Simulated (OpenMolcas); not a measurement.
# A workflow on CH7FSi2 (SMILES F[SiH2]C[SiH3]), part 2 of 3

OpenMolcas 26.06.

### 5 The energy along one coordinate at SC-NEVPT2(2,2)/ANO-RCC-VDZP (DKH2, RICD fitting, pt2 variant SC-NEVPT2) (run 4)

step4.input

```
>>> COPY $CurrDir/step2.RasOrb $Project.RasOrb
>>> ForEach K in (1, 2, 3, 4, 5, 6, 7, 8, 9)
&GATEWAY
Coord=$CurrDir/point$K.xyz
Basis=ANO-RCC-VDZP
Group=NoSym
RICD
&SEWARD
&RASSCF
FileOrb=$Project.RasOrb
Spin=1
Nactel=2 0 0
Inactive=24
Ras2=2
OrbListing=Nothing
&CASPT2
SC-NEVPT2
Frozen=12
>>> EndDo
```

On the command line:

```sh
export MOLCAS_MEM=1860
pymolcas step4.input > step4.log
```

Output:

```text
--- Start Module: gateway ---

                                              &GATEWAY

                       available to each process: 1.9 GB of memory, 1 thread

++    Symmetry information:
      ---------------------

                    Character Table for C1

                             E
                    a        1  x, y, xy, Rz, z, xz, Ry, yz, Rx, I
--

++    Basis set information:
      ----------------------

      Basis set label: F.ANO-RCC...3S2P1D.

      Electronic valence basis set:
      ------------------
      Associated Effective Charge   9.000000 au
      Associated Actual Charge      9.000000 au
      Nuclear Model: Point charge

      Shell  nPrim  nBasis  Cartesian Spherical Contaminant
         s      14       3        X
         p       9       2        X
         d       4       1                 X

      Basis set label: SI.ANO-RCC...4S3P1D.

      Electronic valence basis set:
      ------------------
      Associated Effective Charge  14.000000 au
      Associated Actual Charge     14.000000 au
      Nuclear Model: Point charge

      Shell  nPrim  nBasis  Cartesian Spherical Contaminant
         s      17       4        X
         p      12       3        X
         d       5       1                 X

      Basis set label: C.ANO-RCC...3S2P1D.

      Electronic valence basis set:
      ------------------
      Associated Effective Charge   6.000000 au
      Associated Actual Charge      6.000000 au
      Nuclear Model: Point charge

      Shell  nPrim  nBasis  Cartesian Spherical Contaminant
         s      14       3        X
         p       9       2        X
         d       4       1                 X

      Basis set label: SI.ANO-RCC...4S3P1D.

      Electronic valence basis set:
      ------------------
      Associated Effective Charge  14.000000 au
      Associated Actual Charge     14.000000 au
      Nuclear Model: Point charge

      Shell  nPrim  nBasis  Cartesian Spherical Contaminant
         s      17       4        X
         p      12       3        X
         d       5       1                 X

      Basis set label: H.ANO-RCC...2S1P.

      Electronic valence basis set:
      ------------------
      Associated Effective Charge   1.000000 au
      Associated Actual Charge      1.000000 au
      Nuclear Model: Point charge

      Shell  nPrim  nBasis  Cartesian Spherical Contaminant
         s       8       2        X
         p       4       1        X
--

++    Molecular structure info:
      -------------------------

                    ************************************************
                    **** Cartesian Coordinates / bohr, angstrom ****
                    ************************************************

     Center  Label                x              y              z                     x              y              z
        1      F1              -2.872316       3.135897       0.403923             -1.519964       1.659445       0.213747
        2      SI2              0.075468       2.816533       1.032068              0.039936       1.490445       0.546147
        3      C3               0.866130      -0.593100       1.166428              0.458336      -0.313855       0.617247
[... 7 lines of this table left out ...]
       11      H11              0.948144      -5.090837      -1.512637              0.501736      -2.693955      -0.800453

                    ***************************************
                    *    InterNuclear Distances / bohr    *
                    ***************************************

               1 F1            2 SI2           3 C3            4 SI4           5 H5            6 H6
    1 F1       0.000000
    2 SI2      3.030840        0.000000
    3 C3       5.335054        3.502684        0.000000
    4 SI4      6.607746        5.956114        3.547489        0.000000
[... 6 lines of this table left out ...]
   11 H11      9.270828        8.352460        5.235815        2.810457        9.213485       10.468690

               7 H7            8 H8            9 H9           10 H10          11 H11
    7 H7       0.000000
    8 H8       3.164138        0.000000
    9 H9       6.740315        5.664677        0.000000
   10 H10      5.698974        6.924760        4.568094        0.000000
   11 H11      5.517530        5.771855        4.564492        4.562641        0.000000

                    *******************************************
                    *    InterNuclear Distances / angstrom    *
                    *******************************************

               1 F1            2 SI2           3 C3            4 SI4           5 H5            6 H6
    1 F1       0.000000
    2 SI2      1.603851        0.000000
    3 C3       2.823189        1.853540        0.000000
    4 SI4      3.496669        3.151840        1.877250        0.000000
[... 6 lines of this table left out ...]
   11 H11      4.905911        4.419931        2.770674        1.487230        4.875566        5.539792

               7 H7            8 H8            9 H9           10 H10          11 H11
    7 H7       0.000000
    8 H8       1.674390        0.000000
    9 H9       3.566821        2.997618        0.000000
   10 H10      3.015767        3.664425        2.417331        0.000000
   11 H11      2.919751        3.054334        2.415425        2.414445        0.000000

[... 143 lines left out ...]
                                         RASSCF iterations: Energy and convergence statistics
[... 22 lines left out ...]
      conf/sym  11     Coeff  Weight
[... 24 lines left out ...]
      Final state energy(ies):
[... 97 lines left out ...]
      Spin density orbitals for root   1 are written to the SPDORB.1 file
[... 93 lines left out ...]
      Reference energy:        -720.7014916975
[... 16 lines left out ...]
      Total energy:            -721.2307345261
[... 313 lines left out ...]
      Convergence after 11 iterations
[... 16 lines left out ...]
      Natural orbitals and occupation numbers for root  1
[... 23 lines left out ...]
::    RASSCF root number  1 Total energy:   -720.71239342
[... 106 lines left out ...]
 ###    WARNING: User changed nr of frozen orbitals.                         ###
[... 84 lines left out ...]
      Total energy:            -721.2412951022
[... 15 lines left out ...]
      Reference weight:           0.84809
[... 319 lines left out ...]
      Note: transformation to natural orbitals
[... 12 lines left out ...]
      *                                                    Final results                                                     *
[... 20 lines left out ...]
      Von Neumann Entropy (Root   1) =  0.09376
[... 151 lines left out ...]
      Imaginary shift                            0.00
[... 40 lines left out ...]
      Reference weight:           0.84744
[... 27 lines left out ...]
::    SC-NEVPT2 Root  1     Total energy:   -721.23655078
[... 308 lines left out ...]
      printout of CI-coefficients larger than  0.05 for root  1
[... 12 lines left out ...]
++    Final optimization conditions:
[... 46 lines left out ...]
      Dipole Moment (debye):
[... 140 lines left out ...]
 Compute H0 matrices for state    1
[... 29 lines left out ...]
  FINAL SC-NEVPT2 RESULT:
[... 238 lines left out ...]
      Nuclear repulsion energy =  221.38403893
[... 90 lines left out ...]
      energy=    -720.656151
[... 15 lines left out ...]
      RASSCF energy for state  1                   -720.65615117
[... 106 lines left out ...]
      Natural orbitals for root   1 are written to the RASORB.1 file
[... 92 lines left out ...]
  FINAL PC-NEVPT2 RESULT:
[... 15 lines left out ...]
      Reference energy:        -720.6561511660
[... 305 lines left out ...]
                                         RASSCF iterations: Energy and convergence statistics
[... 22 lines left out ...]
      conf/sym  11     Coeff  Weight
[... 24 lines left out ...]
      Final state energy(ies):
[... 97 lines left out ...]
      Spin density orbitals for root   1 are written to the SPDORB.1 file
[... 93 lines left out ...]
      Reference energy:        -720.6188879440
[... 16 lines left out ...]
      Total energy:            -721.1411768542
[... 312 lines left out ...]
      Convergence after 10 iterations
[... 16 lines left out ...]
      Natural orbitals and occupation numbers for root  1
[... 23 lines left out ...]
::    RASSCF root number  1 Total energy:   -720.58701094
[... 106 lines left out ...]
 ###    WARNING: User changed nr of frozen orbitals.                         ###
[... 84 lines left out ...]
      Total energy:            -721.1060384936
[... 15 lines left out ...]
      Reference weight:           0.84721
[... 318 lines left out ...]
      Note: transformation to natural orbitals
[... 12 lines left out ...]
      *                                                    Final results                                                     *
[... 20 lines left out ...]
      Von Neumann Entropy (Root   1) =  0.82984
[... 151 lines left out ...]
      Imaginary shift                            0.00
[... 40 lines left out ...]
      Reference weight:           0.84822
[... 27 lines left out ...]
::    SC-NEVPT2 Root  1     Total energy:   -721.08073406
[... 307 lines left out ...]
      printout of CI-coefficients larger than  0.05 for root  1
[... 12 lines left out ...]
++    Final optimization conditions:
[... 46 lines left out ...]
      Dipole Moment (debye):
[... 11 lines left out ...]
      LoProp population analysis for root number:  1
      -----------------------------------------------

++    LoProp analysis:
      ----------------

++    Static properties:
      ------------------

      LoProp Charges per center

                   F1       SI2      C3       SI4      H5       H6       H7       H8       H9       H10
      Nuclear      9.0000  14.0000   6.0000  14.0000   1.0000   1.0000   1.0000   1.0000   1.0000   1.0000
      Electronic  -9.5532 -12.9270  -6.5774 -13.3737  -1.1521  -1.1481  -1.0021  -0.8791  -1.1235  -1.1345

      Total       -0.5532   1.0730  -0.5774   0.6263  -0.1521  -0.1481  -0.0021   0.1209  -0.1235  -0.1345

                   H11
      Nuclear      1.0000
      Electronic  -1.1293

      Total       -0.1293
--

      Natural Bond Order analysis for root number:  1

++    Natural Bond Order analysis
      ---------------------------
      Based on LoProp computed density
      -------------------------------------------------------------------------------------
      Atom A       Atom B       Bond Order
      -------------------------------------------------------------------------------------
      NBO located      1.000 non-bonded electrons on atom F1
      NBO located      0.998 non-bonded electrons on atom F1
      NBO located      0.988 non-bonded electrons on atom F1
      NBO located      0.998 non-bonded electrons on atom SI2
      NBO located      0.999 non-bonded electrons on atom SI2
      NBO located      1.000 non-bonded electrons on atom SI2
      NBO located      1.000 non-bonded electrons on atom SI2
      NBO located      1.000 non-bonded electrons on atom SI2
      NBO located      0.999 non-bonded electrons on atom C3
      NBO located      1.004 non-bonded electrons on atom SI4
      NBO located      0.999 non-bonded electrons on atom SI4
      NBO located      1.000 non-bonded electrons on atom SI4
      NBO located      1.000 non-bonded electrons on atom SI4
      NBO located      1.000 non-bonded electrons on atom SI4
      The remaining   14.398 electrons are to be considered as diffuse
--

--

      Average orbitals are written to the RASORB file
      Natural orbitals for root   1 are written to the RASORB.1 file
      Spin density orbitals for root   1 are written to the SPDORB.1 file

--- Stop Module: rasscf /rc=_RC_ALL_IS_WELL_ ---
--- Module rasscf spent 3 seconds ---

--- Start Module: caspt2 ---

                                              &CASPT2

                       available to each process: 1.9 GB of memory, 1 thread

 ###############################################################################
 ###    WARNING: User changed nr of frozen orbitals.                         ###
 ###############################################################################

++    Wave function specifications:
      -----------------------------

      Number of closed shell electrons          24
      Number of electrons in active shells       2
      Max number of holes in RAS1 space          0
      Max number of electrons in RAS3 space      0
      Number of inactive orbitals               12
      Number of active orbitals                  2
      Number of secondary orbitals              73
      Spin quantum number                      0.0
      State symmetry                             1
      Number of CSFs                             3
      Number of CASSCF root(s) available         1
      NEVPT2 state passed to geometry opt.       1
      A file JOBMIX will be created
      This is a CASSCF or RASSCF reference function
--

++    Orbital specifications:
      -----------------------

      Symmetry species                           1
                                                 a
      Frozen orbitals                           12
      Inactive orbitals                         12
      Active orbitals                            2
      Secondary orbitals                        73
      Deleted orbitals                           0
      Number of basis functions                 99
--

++    NEVPT2 specifications:
      ----------------------

      Type of calculation                        SS-NEVPT2
      Internal contraction for energies          partially and strongly contracted
                                                 (PC-NEVPT2 and SC-NEVPT2)
      Denominator threshold for SC-NEVPT2        1.00E-09
      Fock operator                              state-specific
      0th-order Hamiltonian                      DYALL
      IPEA shift                                 0.00
      Real shift                                 0.00
      Imaginary shift                            0.00
      The input orbitals will be transformed to quasi-canonical
--

--------------------------------------------------------------------------------
 Estimated memory requirements:
  POLY3 :                   250070
  RHS:                      701632
  SIGMA :                   671356
  PRPCTL:                        0
 Available workspace:    232483962

++ NEVPT2 computation for group   1

********************************************************************************
 Multi-State initialization phase begins for group   1
--------------------------------------------------------------------------------
********************************************************************************
 Compute H0 matrices for state    1
--------------------------------------------------------------------------------
--------------------------------------------------------------------------------
 H0 matrices have been computed.

********************************************************************************
  NEVPT2 EQUATION SOLUTION
--------------------------------------------------------------------------------

  Total nr of NEVPT2 parameters:
   Before reduction:      551765
   After  reduction:      539499

 Variance of |WF0>:       1.8723288936
-----------------------------------------------------------------------------------------------------------------------------

  FINAL PC-NEVPT2 RESULT:

      Reference energy:        -720.5553520460
      E2 (Non-variational):      -0.5137858190
      E2 (Variational):          -0.5137858190
      Total energy:            -721.0691378650
      Residual norm:              0.0000000000
      Reference weight:           0.84907

      Contributions to the PC-NEVPT2 correlation energy
      Active & Virtual Only:         -0.0001695669
      One Inactive Excited:          -0.0427527810
      Two Inactive Excited:          -0.4708634711

  FINAL SC-NEVPT2 RESULT:

      Reference energy:        -720.5553520460
      E2 (Non-variational):      -0.5137448577
      E2 (Variational):          -0.5137448577
      Total energy:            -721.0690969037
      Residual norm:              0.0000000000
      Reference weight:           0.84915

      Contributions to the SC-NEVPT2 correlation energy
      Active & Virtual only:         -0.0001695987
      One Inactive Excited:          -0.0427126803
      Two Inactive Excited:          -0.4708625787

   (Skip denominator check etc. with SC-NEVPT2 wavefunction)

   (Skipping property calculation,
    use PROP keyword to activate)
--

  Total SC-NEVPT2 energies:
::    SC-NEVPT2 Root  1     Total energy:   -721.06909690

  A NEW JOBIPH FILE NAMED 'JOBMIX' IS PREPARED.
********************************************************************************
--- Stop Module: caspt2 /rc=_RC_ALL_IS_WELL_ ---

>>> END FOREACH

.##################.
.# Happy landing! #.
.##################.

    Timing: Wall=69.15 User=63.41 System=4.82
```

Run time: 70 s. Hardware: 1 thread of Arm Neoverse V2, shared host; peak memory 0.086 GiB.

The scan, from its lowest point:

```
H7–C3 (Å)  energy (kJ/mol)
    0.987             27.6
    1.097              0.0
    1.207             12.3
    1.371             65.7
    1.591            157.2
    1.865            262.7
    2.194            355.2
    2.633            421.4
    3.291            452.0
```

(Part 2 of 3 ends here.)
